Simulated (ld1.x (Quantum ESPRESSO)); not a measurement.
# Pseudopotential generation for Fr: TM, PBE

Do these settings give a usable potential? It is generated, then checked for transferability, scattering, ghosts and hardness.

Program: ld1.x (Quantum ESPRESSO) 7.5. Reference atom: PBE, scalar-relativistic, spherical and spin-unpolarised. All values are calculated.

### Step 1. Starting point

Typed settings, in words:

```
element                 : francium (Fr, Z = 87)
type                    : norm-conserving Troullier–Martins (Kleinman–Bylander form)
frozen core             : [Rn]
valence charge          : 1
reference configuration : 7s1 7p0
partial waves           : 7s (bound): rc 3.85 bohr; 7p (bound, empty): rc 4.00 bohr; 6d channel at 0.05 Ry: rc 3.30 bohr
local potential         : the d channel
core correction         : Bessel-smoothed model core inside 2.95 bohr
```

An earlier all-electron run gives the scale for the radii.

All-electron outer shells of the reference configuration (PBE, scalar-relativistic, ld1.x):

| shell | level (eV) | outermost node (bohr) | outermost maximum (bohr) |
| --- | --- | --- | --- |
| 6p | -12.21 | 1.01 | 1.93 |
| 7s | -2.17 | 2.12 | 4.58 |
| 7p | -0.61 | 2.81 | 7.00 |
| 6d | -0.22 | 1.29 | 4.81 |

### Step 2. Generating the potential

Fr.in reads:

```
 &input
   title='Fr', zed=87., rel=1, dft='PBE', iswitch=3,
   config='[Rn] 6d-2 7s1 7p0',
   nld=3, rlderiv=4.35, eminld=-2.0, emaxld=5.0, deld=0.02
 /
 &inputp
   pseudotype=2, tm=.true., lloc=2,
   nlcc=.true., new_core_ps=.true., rcore=2.95,
   file_pseudopw='Fr.UPF', file_wfcaegen='ae.wfc', file_wfcncgen='nc.wfc', file_beta='beta', file_chi='chi'
 /
3
7S  1  0   1.00   0.00  3.85  3.85  0.0
7P  2  1   0.00   0.00  4.00  4.00  0.0
6D  3  2  -2.00   0.05  3.30  3.30  0.0
 &test
   configts(1)='7s1 7p0'
 /
```

On the command line:

```console
$ ld1.x < Fr.in > Fr.out
```

Output in Fr.out (without the banner and most projector matrices):

```text
     Program LD1 v.7.5
     --------------------------- All-electron run ----------------------------

     Fr
     scalar relativistic calculation

     atomic number is 87.00
     dft =PBE   lsd =0 sic =0 latt =0  beta=0.20 tr2=1.0E-14
     Exchange-correlation= PBE
                           (   1   4   3   4   0   0   0)
     mesh =1287 r(mesh) = 100.39294 a.u. xmin = -7.00 dx = 0.01250
     1 Ry =  13.60569312 eV, c = 137.03599908

     n l     nl                  e(Ry)          e(Ha)          e(eV)
     1 0     1S 1( 2.00)     -7454.2557     -3727.1278   -101420.3152
     2 0     2S 1( 2.00)     -1363.6448      -681.8224    -18553.3321
     2 1     2P 1( 6.00)     -1152.1225      -576.0612    -15675.4247
     3 0     3S 1( 2.00)      -336.3703      -168.1851     -4576.5508
     3 1     3P 1( 6.00)      -276.7859      -138.3930     -3765.8646
     4 0     4S 1( 2.00)       -81.3830       -40.6915     -1107.2723
     4 1     4P 1( 6.00)       -61.8903       -30.9452      -842.0611
     3 2     3D 1(10.00)      -220.7715      -110.3858     -3003.7498
     5 0     5S 1( 2.00)       -16.3009        -8.1504      -221.7846
     5 1     5P 1( 6.00)       -10.5502        -5.2751      -143.5433
     4 2     4D 1(10.00)       -40.8189       -20.4095      -555.3701
     6 0     6S 1( 2.00)        -2.0914        -1.0457       -28.4553
     5 2     5D 1(10.00)        -4.2350        -2.1175       -57.6198
     4 3     4F 1(14.00)       -17.9464        -8.9732      -244.1736
     6 1     6P 1( 6.00)        -0.8972        -0.4486       -12.2075
     7 0     7S 1( 1.00)        -0.1594        -0.0797        -2.1693
     7 1     7P 1( 0.00)        -0.0445        -0.0223        -0.6055

     final scf error:  1.7E-15 reached in  26 iterations

     Etot =  -48517.208602 Ry,  -24258.604301 Ha, -660110.251427 eV

     Ekin =   55907.774861 Ry,   27953.887430 Ha,  760664.027947 eV
     Encl = -121919.753412 Ry,  -60959.876706 Ha,-1658802.750551 eV
     Eh   =   18350.519882 Ry,    9175.259941 Ha,  249671.542161 eV
     Exc  =    -855.749933 Ry,    -427.874967 Ha,  -11643.070984 eV

     normalization and overlap integrals

     s(1S/1S) =  1.000000  <r> =   0.0148  <r2> =    0.0003  r(max) =   0.0090
     s(2S/2S) =  1.000000  <r> =   0.0622  <r2> =    0.0046  r(max) =   0.0528
     s(2P/2P) =  1.000000  <r> =   0.0572  <r2> =    0.0040  r(max) =   0.0443
     s(3S/3S) =  1.000000  <r> =   0.1604  <r2> =    0.0295  r(max) =   0.1491
     s(3P/3P) =  1.000000  <r> =   0.1635  <r2> =    0.0310  r(max) =   0.1491
     s(4S/4S) =  1.000000  <r> =   0.3501  <r2> =    0.1382  r(max) =   0.3317
     s(4P/4P) =  1.000000  <r> =   0.3751  <r2> =    0.1597  r(max) =   0.3531
     s(3D/3D) =  1.000000  <r> =   0.1484  <r2> =    0.0258  r(max) =   0.1220
     s(5S/5S) =  1.000000  <r> =   0.7497  <r2> =    0.6284  r(max) =   0.7023
     s(5P/5P) =  1.000000  <r> =   0.8475  <r2> =    0.8070  r(max) =   0.7859
     s(4D/4D) =  1.000000  <r> =   0.3914  <r2> =    0.1764  r(max) =   0.3576
     s(6S/6S) =  1.000000  <r> =   1.7622  <r2> =    3.4830  r(max) =   1.5826
     s(5D/5D) =  1.000000  <r> =   1.0341  <r2> =    1.2213  r(max) =   0.9018
     s(4F/4F) =  1.000000  <r> =   0.3972  <r2> =    0.1863  r(max) =   0.3156
     s(6P/6P) =  1.000000  <r> =   2.2592  <r2> =    5.7989  r(max) =   1.9330
     s(7S/7S) =  1.000000  <r> =   5.5138  <r2> =   34.7146  r(max) =   4.5795
     s(7P/7P) =  1.000000  <r> =   8.5605  <r2> =   84.0923  r(max) =   7.0048

     ------------------------ End of All-electron run ------------------------

     --------------------- Generating NC pseudopotential ---------------------

      Generating local pot.: lloc=2, matching radius rcloc =   3.3000

      Computing core charge for nlcc:

       r > 2.96 : true rho core
      Core charge pseudized with two Bessel functions
      Integrated core pseudo-charge :  11.06

      Wfc   7S  rcut= 3.893  Using Troullier-Martins method

      Wfc   7P  rcut= 3.991  Using Troullier-Martins method

     ------------------- End of pseudopotential generation -------------------

     [... the all-electron block is printed once more ...]


     Computing logarithmic derivative in   4.32911
     Computing logarithmic derivative in   4.32911
     Computing the partial wave expansion
     R is outside the sphere for l=    0 j= 0.00
     R is outside the sphere for l=    1 j= 0.00
       no projector for channel:   2

     ---------------------- Testing the pseudopotential ----------------------

     Fr
     scalar relativistic calculation

     atomic number is 87.00   valence charge is  1.00
     dft =PBE   lsd =0 sic =0 latt =0  beta=0.20 tr2=1.0E-14
     mesh =1287 r(mesh) = 100.39294 xmin = -7.00 dx = 0.01250

     n l     nl             e AE (Ry)        e PS (Ry)    De AE-PS (Ry)
     1 0     7S   1( 1.00)       -0.15944       -0.15944        0.00000
     2 1     7P   1( 0.00)       -0.04450       -0.04450       -0.00000

     eps = 2.0E-15  iter =  3

     Etot =  -48517.208602 Ry,  -24258.604301 Ha, -660110.251427 eV
     Etotps =    -9.712049 Ry,      -4.856024 Ha,    -132.139153 eV

     Ekin =       0.089696 Ry,       0.044848 Ha,       1.220372 eV
     Encl =      -0.431133 Ry,      -0.215566 Ha,      -5.865862 eV
     Ehrt =       0.163497 Ry,       0.081749 Ha,       2.224494 eV
     Ecxc =      -9.656625 Ry,      -4.828313 Ha,    -131.385078 eV
     (Ecc =      -9.413115 Ry,      -4.706557 Ha,    -128.071954 eV)
     Epseu=       0.122516 Ry,       0.061258 Ha,       1.666920 eV

     ---------------------- End of pseudopotential test ----------------------
```

Run time: 1.7 s. Hardware: 1 thread of Intel Xeon 6975P-C, shared host. This counts the later configuration tests of the new file too.

All-electron and pseudo partial waves u(r) = r·R(r), from the program's wave files:

```
r (bohr)    7p AE   7p PS    7s AE   7s PS
   0.200  -0.0142  0.0090  -0.0353  0.0088
   0.400  -0.0149  0.0332   0.0085  0.0179
   0.600   0.0738  0.0653   0.1324  0.0276
   0.800   0.0629  0.0957   0.0437  0.0383
   1.000  -0.0028  0.1160  -0.0971  0.0503
   1.200  -0.0700  0.1225  -0.1894  0.0640
   1.400  -0.1167  0.1166  -0.2148  0.0799
   1.600  -0.1394  0.1031  -0.1876  0.0984
   1.800  -0.1414  0.0875  -0.1271  0.1201
   2.000  -0.1279  0.0738  -0.0497  0.1452
   2.200  -0.1037  0.0638   0.0330  0.1741
   2.400  -0.0727  0.0584   0.1133  0.2068
   2.600  -0.0380  0.0576   0.1871  0.2429
   2.800  -0.0016  0.0618   0.2521  0.2812
   3.000   0.0348  0.0716   0.3076  0.3203
   3.200   0.0703  0.0878   0.3536  0.3578
   3.400   0.1044  0.1103   0.3908  0.3917
   3.600   0.1365  0.1376   0.4200  0.4200
   3.800   0.1665  0.1666   0.4420  0.4420
   4.000   0.1944  0.1944   0.4578  0.4578
   4.200   0.2200  0.2200   0.4681  0.4681
   4.400   0.2434  0.2434   0.4738  0.4738
   4.600   0.2647  0.2647   0.4755  0.4755
   4.800   0.2839  0.2839   0.4739  0.4739
   5.000   0.3011  0.3011   0.4694  0.4694
   5.200   0.3163  0.3163   0.4625  0.4625
```

### Step 3. Transferability test

Fr.test.in reads:

```
 &input
   title='Fr', zed=87., rel=1, dft='PBE', iswitch=2,
   config='[Rn] 6d-2 7s1 7p0'
 /
 &test
   file_pseudo='Fr.UPF', nconf=3,
   configts(1)='7s1 7p0',
   configts(2)='7s0.5 7p0',
   configts(3)='7s0 7p1'
 /
```

On the command line:

```console
$ ld1.x < Fr.test.in > Fr.test.out
```

Fr.test.out, the pseudopotential blocks, cut to the lines that bear on the results:

```text
     ---------------------- Testing the pseudopotential ----------------------

     Fr
     scalar relativistic calculation

     atomic number is 87.00   valence charge is  1.00
     dft =PBE   lsd =0 sic =0 latt =0  beta=0.20 tr2=1.0E-14
     mesh =1287 r(mesh) = 100.39294 xmin = -7.00 dx = 0.01250

     n l     nl             e AE (Ry)        e PS (Ry)    De AE-PS (Ry)
     1 0     7S   1( 1.00)       -0.15944       -0.15944        0.00000
     2 1     7P   1( 0.00)       -0.04450       -0.04450       -0.00000

     eps = 3.7E-16  iter =  3

     Etot =  -48517.208602 Ry,  -24258.604301 Ha, -660110.251427 eV
     Etotps =    -9.712049 Ry,      -4.856024 Ha,    -132.139152 eV

     Ekin =       0.089696 Ry,       0.044848 Ha,       1.220372 eV
     Encl =      -0.431133 Ry,      -0.215566 Ha,      -5.865862 eV
     Ehrt =       0.163497 Ry,       0.081749 Ha,       2.224493 eV
     Ecxc =      -9.656625 Ry,      -4.828313 Ha,    -131.385077 eV
     (Ecc =      -9.413115 Ry,      -4.706557 Ha,    -128.071954 eV)
     Epseu=       0.122516 Ry,       0.061258 Ha,       1.666921 eV

     ---------------------- End of pseudopotential test ----------------------

     ---------------------- Testing the pseudopotential ----------------------

     Fr
     [...]
     n l     nl             e AE (Ry)        e PS (Ry)    De AE-PS (Ry)
     1 0     7S   1( 0.50)       -0.29443       -0.29302       -0.00141
     2 1     7P   1( 0.00)       -0.14746       -0.14722       -0.00024

     eps = 5.4E-15  iter = 13

     Etot =  -48517.095869 Ry,  -24258.547934 Ha, -660108.717608 eV
     Etotps =    -9.599653 Ry,      -4.799827 Ha,    -130.609933 eV
     dEtot_ae =       0.112734 Ry
     dEtot_ps =       0.112396 Ry,   Delta E=       0.000338 Ry

     [...]
     ---------------------- End of pseudopotential test ----------------------

     ---------------------- Testing the pseudopotential ----------------------

     Fr
     [...]
     n l     nl             e AE (Ry)        e PS (Ry)    De AE-PS (Ry)
     1 0     7S   1( 0.00)       -0.21564       -0.21539       -0.00025
     2 1     7P   1( 1.00)       -0.09354       -0.09216       -0.00138

     eps = 7.4E-15  iter = 17

     Etot =  -48517.090508 Ry,  -24258.545254 Ha, -660108.644678 eV
     Etotps =    -9.593608 Ry,      -4.796804 Ha,    -130.527687 eV
     dEtot_ae =       0.118094 Ry
     dEtot_ps =       0.118440 Ry,   Delta E=      -0.000347 Ry

     [...]
     ---------------------- End of pseudopotential test ----------------------
```

Energies count from the reference configuration 7s1 7p0; the error is all-electron less pseudo.

| valence configuration | charge | ΔE all-electron (eV) | error AE − PS (meV) |
| --- | --- | --- | --- |
| 7s0.5 7p0 | +0.5 | 1.534 | +4.6 |
| 7s0 7p1 | 0 | 1.607 | -4.7 |

### Step 4. Scattering by logarithmic derivatives

Taken from the files of the generation run. The phase is arctan(r·u′/u) with u = r·R, unwrapped, with energies in Ry. A pole is an energy at which the radial function vanishes at the test radius. The pseudo phase is shifted by a multiple of π to meet the all-electron one at the reference energy. Levels narrower than the energy grid can be missing from the poles. The last column is the largest difference on the grid between −1 and +1 Ry.

```tsv
channel	radius (bohr)	reference (Ry)	poles AE	poles PS	window around the reference with phases within 0.05 rad (Ry)	largest difference near zero (rad)
s	4.33	-0.16	0.86, 4.47	-0.09, 0.92, 3.39	below -0.1	3.127
p	4.33	-0.04	-0.84, 1.73	0.12, 3.41	-0.4 to 0.0	2.791
d	4.33	0.05	0.51, 3.20	0.51, 3.04	below 1.4	0.004
```

Phases (rad) along the scan:

```
E (Ry)    s AE    s PS    p AE    p PS
 -2.00   1.417   1.387   1.390  -1.737
 -1.52   1.361   1.352   1.349  -1.760
 -1.04   1.294   1.285   1.103  -1.793
 -0.56   1.118   1.105  -1.780  -1.849
 -0.08  -0.218  -3.165  -1.977  -1.979
  0.40  -1.397  -4.510  -2.973  -5.294
  0.88  -1.575  -4.702  -4.418  -6.364
  1.36  -1.674  -4.812  -4.639  -7.402
  1.84  -1.807  -5.018  -4.730  -7.652
  2.32  -2.376  -7.197  -4.804  -7.751
  2.80  -4.288  -7.737  -4.913  -7.806
  3.28  -4.562  -7.838  -5.330  -7.845
  3.76  -4.647  -7.903  -7.369  -7.878
  4.24  -4.694  -7.985  -7.691  -7.911
  4.72  -4.731  -8.233  -7.779  -7.956
```

### Step 5. Cutoff and ghost test in a Bessel basis

This step uses the generator's waves and projectors in a separate script. Basis: spherical Bessel functions vanishing at 20 bohr, q² up to the cutoff; potential fixed at the reference.

All-electron valence levels (Ry): 7s -0.1594, 7p -0.0445. The lowest levels of each channel (Ry) by cutoff; the last column sums, over occupied levels, occupation times the distance from the level at 400 Ry. A positive value at high cutoff is not a bound level.

```
cutoff (Ry)     s #1     p #1     d #1    f #1  Σ f·Δε (mRy)
          6  -0.1594  -0.0374  -0.0150  0.0777           0.1
          8  -0.1594  -0.0394  -0.0152  0.0777           0.1
         10  -0.1595  -0.0408  -0.0152  0.0777           0.0
        400  -0.1595  -0.0436  -0.0153  0.0777           0.0
```

The sum stays within 10 mRy from 6 Ry or less and within 1 mRy from 6 Ry or less. The sum leaves out empty levels, which can need more. Ghost test: no level below the all-electron spectrum of its channel (s, p, d, f tested).

### Step 6. Summary of results

| quantity | value |
| --- | --- |
| cutoffs for 10 and 1 mRy, occupied levels | 6 Ry or less and 6 Ry or less |
| bound ghosts | none below the valence levels; a pole at negative energy in s is suspect |
| largest test error (AE − PS) | -4.7 meV, for 7s0 7p1 |
| largest phase difference near zero energy, channels read | 3.127 rad |

By total energies transferability is very good: the largest error is 4.7 meV on 1.6 eV, for 7s0 7p1. The potential is soft on the atom at that tolerance: the looser tolerance needs 6 Ry or less. The ghost test, which looks below the valence levels, finds nothing, but the pseudo curve has an extra pole at negative energy (s at -0.09 Ry): a spurious bound state among the atom's levels is likely, and the file can't be cleared. Of the channels read, s scatters worst near zero energy, by up to 3.13 rad. A step near π is an extra or missing state, not a misfit of shape. The pseudo curves have poles with no partner nearby in the atom's: s at -0.09 Ry, p at 0.12 Ry. At positive energy that is a spurious or a displaced resonance. All of this concerns the isolated atom, not yet a solid.
